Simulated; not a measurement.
# Ba2Ag3Sn2S8: the cost of one run

Program: an electronic-structure code. Level of theory: DFT PBE+D3(BJ), plane waves, PAW, scalar-relativistic, no spin polarisation. These are calculated values, not measurements.

## (1) Starting point

The cell holds 15 atoms (Ag3Ba2S8Sn2): a = 6.847 Å, b = 7.240 Å, c = 8.246 Å, α = 90.00°, β = 90.00°, γ = 90.00°.

Coordinates:

```xyz
15
Lattice="6.8473 0.0000 0.0000 0.0000 7.2401 0.0000 0.0000 0.0000 8.2459" Properties=species:S:1:pos:R:3 pbc="T T T"
Ba    0.0000    0.0000    0.0000
Ag    3.4237    0.0000    2.5928
Sn    0.0000    0.0000    4.1229
S     1.3912    5.8590    5.5179
S     2.0325    5.0012    1.3949
S     1.3912    1.3811    2.7280
S     2.0325    2.2389    6.8509
Ba    3.4237    3.6200    4.1229
Ag    0.0000    3.6200    6.7157
Ag    3.4237    0.0000    5.6531
Sn    3.4237    3.6200    0.0000
S     4.8149    2.2389    1.3949
S     5.4562    1.3811    5.5179
S     4.8149    5.0012    6.8509
S     5.4562    5.8590    2.7280
```

## (2) Run 1

260 steps of 2 fs under a Nosé-Hoover thermostat at 700 K.

File input.yaml:

```yaml
accuracy: low
crystal:
  lattice:
    - [6.847338, 0.0, 0.0]
    - [0.0, 7.240087, 0.0]
    - [0.0, 0.0, 8.245869]
  atoms:
    - { symbol: Ba, position: [0.0, 0.0, 0.0] }
    - { symbol: Ag, position: [0.5, 0.0, 0.3144366] }
    - { symbol: Sn, position: [0.0, 0.0, 0.5] }
    - { symbol: S, position: [0.2031716, 0.8092391, 0.6691691] }
    - { symbol: S, position: [0.2968284, 0.6907609, 0.1691691] }
    - { symbol: S, position: [0.2031716, 0.1907609, 0.3308309] }
    - { symbol: S, position: [0.2968284, 0.3092391, 0.8308309] }
    - { symbol: Ba, position: [0.5, 0.5, 0.5] }
    - { symbol: Ag, position: [0.0, 0.5, 0.8144366] }
    - { symbol: Ag, position: [0.5, 0.0, 0.6855634] }
    - { symbol: Sn, position: [0.5, 0.5, 0.0] }
    - { symbol: S, position: [0.7031716, 0.3092391, 0.1691691] }
    - { symbol: S, position: [0.7968284, 0.1907609, 0.6691691] }
    - { symbol: S, position: [0.7031716, 0.6907609, 0.8308309] }
    - { symbol: S, position: [0.7968284, 0.8092391, 0.3308309] }
basis:
  ecutwfc: 420.0
kpoints:
  mp_grid: { grid: [1, 1, 1] }
hamiltonian:
  xc: pbe
  dispersion: d3bj
scf:
  occupations: { method: fermi_dirac, width: 0.05 }
  lower_state_search: "off"
md:
  timestep: 2
  n_steps: 260
  ensemble: nvt_nose_hoover
  temperature: 700.0
  initial_velocities: maxwell_boltzmann
  seed: 841095
  nose_hoover: { tau: 200.0, chain_length: 5 }
```

Started as:

```
$ dft run input.yaml --threads 1 --pin off --max-ram 3072MiB --backend cpu --events-out ev --progress --plain --runs-dir out
```

What time and memory should one allow on 1 thread of Arm Neoverse V1, shared host?

About 12 min, with a peak of 0.52 GiB.
